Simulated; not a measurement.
# BiClO (PbFCl type type): maximally localised Wannier functions, part 2 of 2

Aim: build maximally localised Wannier functions for BiClO (PbFCl type type) from several sets of trial orbitals, and check spreads and centres, and how well the models interpolate the bands. Plan: PBE, anion s p, 4×4×2; PBE, anion s p, 6×6×4; PBE, anion p, 4×4×2; r2SCAN, anion s p, 4×4×2; r2SCAN, anion p, 4×4×2 (level, trial orbitals, Wannier mesh).

Plane waves, PAW; no spin-orbit coupling unless a run is so named. Earlier steps stand in the parts before.

## Step 4: PBE, anion p, 4×4×2

Input file input.yaml:

```yaml
crystal:
  lattice:
    - [3.88674575, 0.0, 0.0]
    - [0.0, 3.88674575, 0.0]
    - [0.0, 0.0, 7.3751412981]
  atoms:
    - { symbol: O, position: [0.5, 0.5, 0.0] }
    - { symbol: O, position: [0.0, 0.0, 0.0] }
    - { symbol: Bi, position: [0.5, 0.0, 0.8299815301] }
    - { symbol: Bi, position: [0.0, 0.5, 0.1700184699] }
    - { symbol: Cl, position: [0.5, 0.0, 0.3508335501] }
    - { symbol: Cl, position: [0.0, 0.5, 0.6491664499] }
kpoints:
  mp_grid: { grid: [6, 6, 4] }
  band_path:
    path:
      - [[0.0, 0.0, 0.0], [1.997874837876e-51, 0.5, 0.0], [0.5, 0.5, 0.0], [0.0, 0.0, 0.0], [0.0, 0.0, 0.5], [1.997874837876e-51, 0.5, 0.5], [0.5, 0.5, 0.5], [0.0, 0.0, 0.5]]
      - [[1.997874837876e-51, 0.5, 0.0], [1.997874837876e-51, 0.5, 0.5]]
      - [[0.5, 0.5, 0.0], [0.5, 0.5, 0.5]]
    npoints: 10
hamiltonian:
  xc: pbe
scf:
  occupations: { method: fixed }
  n_extra_bands: 6
output:
  forces: false
  stress: false
  eigenvalues: true
  wannier:
    kmesh: [4, 4, 2]
    projections: [{ species: O, l: p, shell: 2 }, { species: Cl, l: p, shell: 3 }]
    minimise: true
    write_hr: true
    conv_tol: 1.0e-08
    max_iter: 3000
```

Command:

```bash
$ dft run input.yaml --threads 4 --pin off --max-ram 5529MiB --backend cpu --events-out ev --progress --plain --runs-dir out
```

Output:

```text
Warning: RAYON_NUM_THREADS=4 ignored (pool sized by the plan → 4); use --threads N
scf.n_extra_bands = 6 over 28 filled bands (N_el = 56.0): the run solves 34 bands
Engine: dft, aarch64-unknown-linux-gnu
Pseudopotentials: kind: paw
Pseudopotential: O, paw, valence charge 6, recommended cutoff 420 eV (normal), O.paw
Pseudopotential: Bi, paw, valence charge 15, recommended cutoff 420 eV (normal), Bi.paw
Pseudopotential: Cl, paw, valence charge 7, recommended cutoff 420 eV (normal), Cl.paw
Functional definition: PBE
  parameter kappa = 0.804
  parameter beta = 0.06672455060314922
  exchange = pbe_x(kappa = kappa, mu = beta*pi^2/3)
  correlation = pbe_c(beta = beta)
Crystal: 6 atoms, lattice volume = 111.415 Å³
Basis set: ecut = 420 eV, 2185 PW (Γ)
Bands: 34, of which v1, the nominal top of the filled ones, is band 28 counted from 1 (27 counted from 0)
Symmetry: 16 space group operations
Space group: P4/nmm (ITA 129), of the structure as read, at distance tolerance 4.8e-5 Å
k-points: 30 of 144
Non-local potential: O, projectors of the file, l = 0: 2, l = 1: 2, l = 2: 1
Non-local potential: Bi, projectors of the file, l = 0: 2, l = 1: 2, l = 2: 2, l = 3: 2
Non-local potential: Cl, projectors of the file, l = 0: 2, l = 1: 2, l = 2: 2
PAW form: soft (Blöchl's): semilocal exchange-correlation on the pseudo side does not see the compensation charge
PAW one-centre angular grid: O, 110 points (default); XC on 64 Gauss nodes
PAW one-centre angular grid: Bi, 590 points (default); XC on 64 Gauss nodes
PAW one-centre angular grid: Cl, 110 points (default); XC on 64 Gauss nodes
Initial density: superposition of atomic densities (neutral atoms: chi_scale 0, normalization atom), corrected by the library's trained network
Initial wavefunctions: pseudopotential atomic-orbital guess
Functional: x = pbe(κ = 0.804, μ = 0.2195149727645171), c = pbe(β = 0.06672455060314922)
SCF iter   1: F=—  HF=-28089.411140 eV  |F-HF|=—  |Δ(HF+E_count)|=         —  Δρ=1.40e-3  dr2=1.40e-3  ethr=1.77e-3  ⟨swp⟩=5.0  Hψ=3873  notcnv=0  defer=114
preconditioner: auto → Resta (q_TF=auto, 2.433 Å⁻¹)  ε∞=3.5  [insulator: Δε(μ)=2.664 eV  Ē_g=16.760 eV  n_scr=28 (ndim 8)  ℏωp=26.3 eV  f_vac=0.008  ε∞_Penn≈3.5]
SCF iter   2: F=—  HF=-28089.411245 eV  |F-HF|=—  |Δ(HF+E_count)|=   1.05e-4  Δρ=7.79e-4  dr2=3.18e-4  ethr=2.50e-6  ⟨swp⟩=2.5  Hψ=2188  notcnv=0  defer=120
SCF iter   3: F=—  HF=-28089.411598 eV  |F-HF|=—  |Δ(HF+E_count)|=   3.53e-4  Δρ=3.85e-4  dr2=9.84e-5  ethr=5.68e-7  ⟨swp⟩=2.0  Hψ=1376  notcnv=0  defer=120
SCF iter   4: F=—  HF=-28089.411735 eV  |F-HF|=—  |Δ(HF+E_count)|=   1.37e-4  Δρ=9.53e-5  dr2=8.75e-6  ethr=1.76e-7  ⟨swp⟩=2.2  Hψ=1574  notcnv=0  defer=101
SCF iter   5: F=—  HF=-28089.411735 eV  |F-HF|=—  |Δ(HF+E_count)|=   5.13e-7  Δρ=2.67e-5  dr2=4.72e-7  ethr=1.56e-8  ⟨swp⟩=2.7  Hψ=1719  notcnv=0  defer=102
SCF iter   6: F=-28089.411736 eV  HF=-28089.411736 eV  |F-HF|=2.57e-8  |Δ(HF+E_count)|=   6.26e-7  Δρ=5.56e-6  dr2=2.39e-8  ethr=1.79e-10  ⟨swp⟩=9.0  Hψ=4178  notcnv=0
SCF 1 converged in 6 iterations: F = -28089.411736 eV  dr2 = 2.39e-8
NSCF: frozen V_eff on 93 k-points
NSCF: frozen V_eff on 15 k-points
the Wannier pass solved 15 of the 32 points of its mesh, and has the states at the others by symmetry: states obtained by the crystal's operations at points that were solved too leave a residual of 2.02e-13 eV (read by the count's bands and the next), within 1.67e-5 eV
SCF converged after 6 iterations
Free energy (F): -28089.411736 eV
Harris-Foulkes:  -28089.411736 eV  (|F-HF|=2.57e-8)
Internal energy: -28089.411736 eV  (E = F + TS)
E sigma→0 (E₀):  -28089.411736 eV
Fermi energy:    7.826418 eV
--- Per-component energies (eV) ---
  E_band       = -199.009465
  E_kinetic    = 1276.436278
  E_local      = -4772.097243  (includes V_loc(G=0)·N_el)
  E_nonlocal   = 1282.352788
  E_hartree    = 1688.616905
  E_xc         = -667.825352
  E_vxc        = -724.875526  (∫ρ·V_xc dr)
  E_paw        = -22960.662365  (= ΣΔE_a)
  E_vpaw       = -638.066219  (= ΣTr[D̂ρ^β])
  E_aug_tail   = 0.004286  (compensation charges beyond the density's cutoff)
  E_ewald      = -3936.237033
  E_smearing   = -0.000000  (= −TS)
  E_closure    = 0.000000  (closes the sum)
  Σ components = -28089.411736   (vs F -28089.411736, Δ=0.00e0)
--- Band table (eV; the first three rows and the last of 30) ---
  k-point 0: bands = ["-14.0919", "-13.8820", "-13.8820", "-13.8798", "-13.8709", "-13.8367", "-13.8220", "-13.8095", "-13.8095", "-13.7942", "-10.5853", "-7.9926", "-5.8573", "-5.5637", "-1.3924", "1.1374", "3.3569", "3.3569", "5.9089", "6.2073", "6.3346", "6.3346", "6.4299", "6.4299", "6.7869", "6.7869", "6.9250", "7.1011", "10.9758", "11.6662", "13.2607", "13.2607", "15.1538", "15.1538"]
  k-point 1: bands = ["-14.0918", "-13.8820", "-13.8820", "-13.8798", "-13.8708", "-13.8367", "-13.8220", "-13.8097", "-13.8097", "-13.7942", "-10.5833", "-7.9926", "-5.9788", "-5.4382", "-1.3377", "1.0194", "3.3719", "3.3719", "5.7846", "6.0707", "6.0707", "6.2063", "6.5580", "6.5580", "6.9270", "6.9270", "7.1557", "7.3273", "10.7256", "11.2987", "13.2661", "13.2661", "15.0828", "15.0828"]
  k-point 2: bands = ["-14.0918", "-13.8818", "-13.8818", "-13.8798", "-13.8706", "-13.8368", "-13.8220", "-13.8098", "-13.8098", "-13.7942", "-10.5812", "-7.9926", "-6.0595", "-5.3538", "-1.2779", "0.8987", "3.3876", "3.3876", "5.6875", "5.9319", "5.9319", "6.2054", "6.5800", "6.5800", "7.0482", "7.0482", "7.4681", "7.4835", "10.4928", "10.9063", "13.2723", "13.2723", "15.0117", "15.0117"]
  k-point 29: bands = ["-14.0764", "-14.0764", "-13.8601", "-13.8601", "-13.8105", "-13.8105", "-13.8085", "-13.8085", "-13.8014", "-13.8014", "-8.8090", "-8.8090", "-5.2339", "-5.2339", "-1.8996", "-1.8996", "3.2872", "3.2872", "5.0738", "5.0738", "5.5597", "5.5597", "6.0953", "6.0953", "6.4761", "6.4761", "7.2029", "7.2029", "12.4000", "12.4000", "13.9603", "13.9603", "14.4996", "14.4996"]
Wannier search: line search 1 of at most 3000: gauge-dependent spread (as the search counts it) 1.3844477 Å², largest recent change 5.7e-2 Å² and fall left 8.0e-5 Å² against conv_tol 1.0e-8 Å², 0 stops escaped
```

It took 9 s on 4 threads of Arm Neoverse N1, shared host; peak memory 0.5 GiB.

wannier.win, as written (k points left out):

```
! dft wannier90 interface
! projections by site (counted from 0) and shell: 0 2P, 1 2P, 4 3P, 5 3P
! states of the run's bands (counted from 1): 17-28
! their least projectability: 0.4752
num_bands = 12
num_wann  = 12
num_iter  = 2000
conv_tol = 1e-8
conv_window = 5
guiding_centres = true
write_hr = true

begin unit_cell_cart
Ang
  3.88674575  0.0  0.0
  0.0  3.88674575  0.0
  0.0  0.0  7.3751412981
end unit_cell_cart

begin atoms_frac
O  0.5  0.5  0.0
O  0.0  0.0  0.0
Bi  0.5  0.0  0.8299815301
Bi  0.0  0.5  0.1700184699
Cl  0.5  0.0  0.3508335501
Cl  0.0  0.5  0.6491664499
end atoms_frac

mp_grid = 4 4 2
```

wannier.win names the bands that the functions span: 17-28 (counted from 1; 28 are filled).

The head of wannier.spreads.toml:

```toml
omega_i_ang2 = 22.361505984065943
omega_d_ang2 = 0.02981678828893687
omega_od_ang2 = 1.2580788610169507
omega_total_ang2 = 23.64940163337183
least_projectability = 0.47520718393919675
b_vectors_match_mmn = true
n_iter = 27
converged = true
rejected_fitted_steps = 2
```

The functions (centres in Å, on-site energies from the top of the filled bands):

| n | x | y | z | spread (Å²) | on-site (eV) | nearest atoms | distance (Å) |
| --- | --- | --- | --- | --- | --- | --- | --- |
| 1 | 1.943 | 2.182 | -0.139 | 2.085 | -2.379 | O1 | 0.28 |
| 2 | 1.943 | 1.943 | 0.275 | 2.162 | -2.379 | O1 | 0.28 |
| 3 | 1.943 | 1.705 | -0.139 | 2.085 | -2.379 | O1 | 0.28 |
| 4 | -0.239 | 0.000 | -0.139 | 2.085 | -2.379 | O2 | 0.28 |
| 5 | 0.239 | 0.000 | -0.139 | 2.085 | -2.379 | O2 | 0.28 |
| 6 | 0.000 | 0.000 | 0.275 | 2.162 | -2.379 | O2 | 0.28 |
| 7 | 1.943 | 0.000 | 2.568 | 1.661 | -1.510 | Cl5 | 0.02 |
| 8 | 1.943 | 0.000 | 2.468 | 1.916 | -1.689 | Cl5 | 0.12 |
| 9 | 1.943 | 0.000 | 2.468 | 1.916 | -1.689 | Cl5 | 0.12 |
| 10 | 0.000 | 1.943 | 4.807 | 1.661 | -1.504 | Cl6 | 0.02 |
| 11 | 0.000 | 1.943 | 4.907 | 1.915 | -1.687 | Cl6 | 0.12 |
| 12 | 0.000 | 1.943 | 4.907 | 1.915 | -1.687 | Cl6 | 0.12 |

The largest hoppings ⟨m, 0|H|n, R⟩, one of each Hermitian pair (signs follow the phases of the functions):

| m | n | R | distance (Å) | t (eV) |
| --- | --- | --- | --- | --- |
| 1 | 3 | 0 1 0 | 3.41 | 0.592 |
| 5 | 4 | 1 0 0 | 3.41 | -0.592 |
| 3 | 6 | 0 0 0 | 2.62 | 0.371 |
| 2 | 4 | 1 0 0 | 2.62 | 0.371 |
| 3 | 6 | 1 0 0 | 2.62 | 0.371 |
| 2 | 5 | 0 0 0 | 2.62 | 0.371 |
| 2 | 4 | 1 1 0 | 2.62 | 0.371 |
| 1 | 6 | 1 1 0 | 2.62 | -0.371 |
| 2 | 5 | 0 1 0 | 2.62 | 0.371 |
| 1 | 6 | 0 1 0 | 2.62 | -0.371 |
| 4 | 7 | 0 0 0 | 3.48 | 0.365 |
| 1 | 7 | 0 0 0 | 3.48 | 0.365 |
| 7 | 5 | 1 0 0 | 3.48 | -0.365 |
| 3 | 7 | 0 1 0 | 3.48 | 0.365 |

Interpolated bands at the corners of the path, eV from the top of the filled bands (the lowest 4 left out):

| point | e5 | e6 | e7 | e8 | e9 | e10 | e11 | e12 |
| --- | --- | --- | --- | --- | --- | --- | --- | --- |
| Γ | -1.54 | -1.54 | -1.45 | -1.45 | -1.09 | -1.09 | -0.95 | -0.78 |
| X | -2.56 | -2.56 | -1.06 | -1.06 | -0.93 | -0.93 | -0.09 | -0.09 |
| M | -3.18 | -3.18 | -0.97 | -0.97 | -0.75 | -0.75 | -0.68 | -0.68 |
| Γ | -1.54 | -1.54 | -1.45 | -1.45 | -1.09 | -1.09 | -0.95 | -0.78 |
| Z | -1.95 | -1.67 | -1.30 | -1.30 | -0.83 | -0.83 | -0.41 | -0.40 |
| R | -3.04 | -3.04 | -1.08 | -1.08 | -0.73 | -0.73 | -0.08 | -0.08 |
| A | -2.32 | -2.32 | -1.78 | -1.78 | -1.40 | -1.40 | -0.68 | -0.68 |
| Z | -1.95 | -1.67 | -1.30 | -1.30 | -0.83 | -0.83 | -0.41 | -0.40 |
| X | -2.56 | -2.56 | -1.06 | -1.06 | -0.93 | -0.93 | -0.09 | -0.09 |
| R | -3.04 | -3.04 | -1.08 | -1.08 | -0.73 | -0.73 | -0.08 | -0.08 |
| M | -3.18 | -3.18 | -0.97 | -0.97 | -0.75 | -0.75 | -0.68 | -0.68 |
| A | -2.32 | -2.32 | -1.78 | -1.78 | -1.40 | -1.40 | -0.68 | -0.68 |

Along the path each interpolated band stays within 0.02, 0.03, 0.04, 0.05, 0.04, 0.04, 0.04, 0.05, 0.02, 0.03, 0.05, 0.03 eV of the nearest computed level, from the lowest band up.

## Step 5: r2SCAN, anion s p, 4×4×2

input.yaml, as its differences from that of step 4:

```diff
@@ -21,3 +21,3 @@
 hamiltonian:
-  xc: pbe
+  xc: r2scan
 scf:
@@ -31,3 +31,7 @@
     kmesh: [4, 4, 2]
-    projections: [{ species: O, l: p, shell: 2 }, { species: Cl, l: p, shell: 3 }]
+    projections:
+      - { species: O, l: s, shell: 2 }
+      - { species: O, l: p, shell: 2 }
+      - { species: Cl, l: s, shell: 3 }
+      - { species: Cl, l: p, shell: 3 }
     minimise: true
@@ -36 +40,5 @@
     max_iter: 3000
+  write_density: true
+  write_potential: true
+  elf: true
+  volumetric_format: npy
```

Command:

```bash
$ dft run input.yaml --threads 4 --pin off --max-ram 5529MiB --backend cpu --events-out ev --progress --plain --runs-dir out
```

Output (excerpt; [...] marks lines left out):

```text
Warning: RAYON_NUM_THREADS=4 ignored (pool sized by the plan → 4); use --threads N
scf.n_extra_bands = 6 over 28 filled bands (N_el = 56.0): the run solves 34 bands
[...]
[... 1 set-up line as earlier in the session ...]
Pseudopotential: O, paw, valence charge 6, recommended cutoff 500 eV (meta_gga), O.paw
Pseudopotential: Bi, paw, valence charge 15, recommended cutoff 500 eV (meta_gga), Bi.paw
Pseudopotential: Cl, paw, valence charge 7, recommended cutoff 500 eV (meta_gga), Cl.paw
Functional definition: r2SCAN
[...]
Crystal: 6 atoms, lattice volume = 111.415 Å³
Basis set: ecut = 500 eV, 2803 PW (Γ), exchange–correlation on 120×120×216 points (64 copies of the dense FFT grid, shifted against one another)
Bands: 34, of which v1, the nominal top of the filled ones, is band 28 counted from 1 (27 counted from 0)
[... 2 set-up lines as earlier in the session ...]
k-points: 30 of 144
[...]
SCF iter   7: F=-28129.590023 eV  HF=-28129.590023 eV  |F-HF|=2.60e-9  |Δ(HF+E_count)|=   1.07e-7  Δρ=4.01e-6  dr2=1.62e-8  dr2_τ=2.72e-9  ethr=1.79e-10  ⟨swp⟩=9.1  Hψ=4266  notcnv=0
[...]
NSCF: frozen V_eff on 93 k-points
NSCF: frozen V_eff on 15 k-points
the Wannier pass solved 15 of the 32 points of its mesh, and has the states at the others by symmetry: states obtained by the crystal's operations at points that were solved too leave a residual of 2.74e-13 eV (read by the count's bands and the next), within 1.67e-5 eV
SCF converged after 7 iterations
Free energy (F): -28129.590023 eV
[...]
E sigma→0 (E₀):  -28129.590023 eV
Fermi energy:    7.537946 eV
[...]
--- Band table (eV; the first three rows and the last of 30) ---
[...]
Wannier search: line search 1 of at most 3000: gauge-dependent spread (as the search counts it) 5.6281794 Å², largest recent change 2.7e-1 Å² and fall left 1.1e-3 Å² against conv_tol 1.0e-8 Å², 0 stops escaped
WARN: <dir> 64 periodic images of 64 elements of H(R) lie 4.88e-4 to 1.95e-3 Å beyond their element's nearest image, near the 9.77e-4 Å window within which an element is shared among its images; whether they share it moves the interpolated H(k) by 1.1e-2 eV (Frobenius norm, root mean [...]
```

It took 18 s on 4 threads of Arm Neoverse N1, shared host; peak memory 0.73 GiB.

wannier.win names the bands that the functions span: 11-14, 17-28 (counted from 1; 28 are filled).

The head of wannier.spreads.toml:

```toml
omega_i_ang2 = 21.28256159253226
omega_d_ang2 = 0.03150179428286086
omega_od_ang2 = 2.5383961848172336
omega_total_ang2 = 23.852459571632355
least_projectability = 0.4741659861627908
b_vectors_match_mmn = true
n_iter = 41
converged = true
rejected_fitted_steps = 1
```

The functions (centres in Å, on-site energies from the top of the filled bands):

| n | x | y | z | spread (Å²) | on-site (eV) | nearest atoms | distance (Å) |
| --- | --- | --- | --- | --- | --- | --- | --- |
| 1 | 1.533 | 1.943 | 0.310 | 1.608 | -6.354 | O1 | 0.51 |
| 2 | -0.410 | 0.000 | -0.310 | 1.608 | -6.354 | O2 | 0.51 |
| 3 | 1.943 | 2.353 | -0.310 | 1.608 | -6.356 | O1 | 0.51 |
| 4 | 2.353 | 1.943 | 0.310 | 1.608 | -6.354 | O1 | 0.51 |
| 5 | 1.943 | 1.533 | -0.311 | 1.608 | -6.353 | O1 | 0.51 |
| 6 | 0.000 | -0.410 | 0.311 | 1.608 | -6.353 | O2 | 0.51 |
| 7 | 0.410 | 0.000 | -0.310 | 1.608 | -6.355 | O2 | 0.51 |
| 8 | 0.000 | 0.410 | 0.310 | 1.608 | -6.356 | O2 | 0.51 |
| 9 | 1.944 | 0.002 | 3.018 | 1.276 | -5.177 | Cl5 | 0.43 |
| 10 | 0.001 | 1.946 | 4.357 | 1.276 | -5.177 | Cl6 | 0.43 |
| 11 | 1.554 | 0.185 | 2.345 | 1.404 | -4.631 | Cl5 | 0.49 |
| 12 | 2.303 | 0.238 | 2.343 | 1.400 | -4.658 | Cl5 | 0.50 |
| 13 | 1.972 | -0.430 | 2.351 | 1.413 | -4.562 | Cl5 | 0.49 |
| 14 | 0.353 | 2.191 | 5.033 | 1.400 | -4.661 | Cl6 | 0.50 |
| 15 | -0.394 | 2.119 | 5.030 | 1.405 | -4.625 | Cl6 | 0.49 |
| 16 | 0.039 | 1.514 | 5.025 | 1.413 | -4.563 | Cl6 | 0.49 |

Along the path each interpolated band stays within 0.00, 0.00, 0.00, 0.00, 0.01, 0.02, 0.03, 0.04, 0.03, 0.03, 0.03, 0.03 and so on, 0.05 at most for the rest, eV of the nearest computed level, from the lowest band up.

## Step 6: r2SCAN, anion p, 4×4×2

input.yaml, as its differences from that of step 5:

```diff
@@ -31,7 +31,3 @@
     kmesh: [4, 4, 2]
-    projections:
-      - { species: O, l: s, shell: 2 }
-      - { species: O, l: p, shell: 2 }
-      - { species: Cl, l: s, shell: 3 }
-      - { species: Cl, l: p, shell: 3 }
+    projections: [{ species: O, l: p, shell: 2 }, { species: Cl, l: p, shell: 3 }]
     minimise: true
@@ -40,5 +36 @@
     max_iter: 3000
-  write_density: true
-  write_potential: true
-  elf: true
-  volumetric_format: npy
```

Command:

```bash
$ dft run input.yaml --threads 4 --pin off --max-ram 5529MiB --backend cpu --events-out ev --progress --plain --runs-dir out
```

Output (excerpt; [...] marks lines left out):

```text
Warning: RAYON_NUM_THREADS=4 ignored (pool sized by the plan → 4); use --threads N
scf.n_extra_bands = 6 over 28 filled bands (N_el = 56.0): the run solves 34 bands
[...]
[... 5 set-up lines as earlier in the session ...]
[...]
Crystal: 6 atoms, lattice volume = 111.415 Å³
Basis set: ecut = 500 eV, 2803 PW (Γ), exchange–correlation on 120×120×216 points (64 copies of the dense FFT grid, shifted against one another)
Bands: 34, of which v1, the nominal top of the filled ones, is band 28 counted from 1 (27 counted from 0)
[... 1 set-up line as earlier in the session ...]
[...]
SCF iter   1: F=—  HF=-28129.512587 eV  |F-HF|=—  |Δ(HF+E_count)|=         —  Δρ=7.30e-3  dr2=5.75e-2  dr2_τ=1.28e-1  ethr=1.77e-3  ⟨swp⟩=5.0  Hψ=3562  notcnv=0  defer=112
[...]
SCF iter   7: F=-28129.590023 eV  HF=-28129.590023 eV  |F-HF|=2.60e-9  |Δ(HF+E_count)|=   1.07e-7  Δρ=4.01e-6  dr2=1.62e-8  dr2_τ=2.72e-9  ethr=1.79e-10  ⟨swp⟩=9.1  Hψ=4266  notcnv=0
[...]
NSCF: frozen V_eff on 93 k-points
NSCF: frozen V_eff on 15 k-points
the Wannier pass solved 15 of the 32 points of its mesh, and has the states at the others by symmetry: states obtained by the crystal's operations at points that were solved too leave a residual of 2.74e-13 eV (read by the count's bands and the next), within 1.67e-5 eV
SCF converged after 7 iterations
Free energy (F): -28129.590023 eV
[...]
E sigma→0 (E₀):  -28129.590023 eV
Fermi energy:    7.537946 eV
[...]
--- Band table (eV; the first three rows and the last of 30) ---
[...]
Wannier search: line search 1 of at most 3000: gauge-dependent spread (as the search counts it) 1.3342313 Å², largest recent change 5.4e-2 Å² and fall left 7.7e-5 Å² against conv_tol 1.0e-8 Å², 0 stops escaped
```

Wall time 17 s (4 threads of Arm Neoverse N1, shared host); peak memory 0.71 GiB.

wannier.win names the bands that the functions span: 17-28 (counted from 1; 28 are filled).

The head of wannier.spreads.toml:

```toml
omega_i_ang2 = 21.853738724470432
omega_d_ang2 = 0.029783831098490234
omega_od_ang2 = 1.2116820028165847
omega_total_ang2 = 23.095204558385507
least_projectability = 0.4713622554966699
b_vectors_match_mmn = true
n_iter = 29
converged = true
rejected_fitted_steps = 0
```

The functions (centres in Å, on-site energies from the top of the filled bands):

| n | x | y | z | spread (Å²) | on-site (eV) | nearest atoms | distance (Å) |
| --- | --- | --- | --- | --- | --- | --- | --- |
| 1 | 1.943 | 2.178 | -0.137 | 2.040 | -2.467 | O1 | 0.27 |
| 2 | 1.943 | 1.943 | 0.271 | 2.118 | -2.470 | O1 | 0.27 |
| 3 | 1.943 | 1.709 | -0.137 | 2.040 | -2.467 | O1 | 0.27 |
| 4 | -0.234 | 0.000 | -0.137 | 2.040 | -2.467 | O2 | 0.27 |
| 5 | 0.234 | 0.000 | -0.137 | 2.040 | -2.467 | O2 | 0.27 |
| 6 | 0.000 | 0.000 | 0.271 | 2.118 | -2.470 | O2 | 0.27 |
| 7 | 1.943 | 0.000 | 2.569 | 1.614 | -1.578 | Cl5 | 0.02 |
| 8 | 1.943 | 0.000 | 2.473 | 1.869 | -1.753 | Cl5 | 0.11 |
| 9 | 1.943 | 0.000 | 2.473 | 1.869 | -1.753 | Cl5 | 0.11 |
| 10 | 0.000 | 1.943 | 4.806 | 1.614 | -1.572 | Cl6 | 0.02 |
| 11 | 0.000 | 1.943 | 4.902 | 1.868 | -1.751 | Cl6 | 0.11 |
| 12 | 0.000 | 1.943 | 4.902 | 1.868 | -1.751 | Cl6 | 0.11 |

Along the path each interpolated band stays within 0.02, 0.03, 0.04, 0.04, 0.04, 0.04, 0.03, 0.04, 0.02, 0.03, 0.06, 0.03 eV of the nearest computed level, from the lowest band up.

## Step 7: All runs side by side

| run | functions | total spread (Å²) | invariant part (Å²) | mean spread (Å²) | largest miss of a band (eV) | time |
| --- | --- | --- | --- | --- | --- | --- |
| PBE, anion s p, 4×4×2 | 16 | 24.417 | 21.800 | 1.526 | 0.05 | 9.2 s |
| PBE, anion s p, 6×6×4 | 16 | 25.906 | 23.345 | 1.619 | 0.01 | 14 s |
| PBE, anion p, 4×4×2 | 12 | 23.649 | 22.362 | 1.971 | 0.05 | 9 s |
| r2SCAN, anion s p, 4×4×2 | 16 | 23.852 | 21.283 | 1.491 | 0.05 | 18 s |
| r2SCAN, anion p, 4×4×2 | 12 | 23.095 | 21.854 | 1.925 | 0.06 | 17 s |

## Step 8: Outcome

This closing draws on all 2 parts.

| quantity | value |
| --- | --- |
| total spread, PBE, anion s p, 4×4×2 | 24.42 Å² over 16 functions |
| total spread, PBE, anion s p, 6×6×4 | 25.91 Å² over 16 functions |
| total spread, PBE, anion p, 4×4×2 | 23.65 Å² over 12 functions |
| total spread, r2SCAN, anion s p, 4×4×2 | 23.85 Å² over 16 functions |
| total spread, r2SCAN, anion p, 4×4×2 | 23.10 Å² over 12 functions |
| centres of the first set | 0.43 to 0.52 Å from the nearest atom |

What this shows: With PBE, anion s p, 4×4×2 the 16 functions move off the atoms, with a mean spread of 1.53 Å²; 89 % of the total is gauge invariant. The total spread goes from 24.42 Å² on 4×4×2 to 25.91 Å² on 6×6×4: finite differences in k understate it on coarse meshes, while the largest miss of a band goes from 0.05 to 0.01 eV. On one set and mesh the functional gives 24.42 (PBE), 23.85 (r2SCAN) Å².
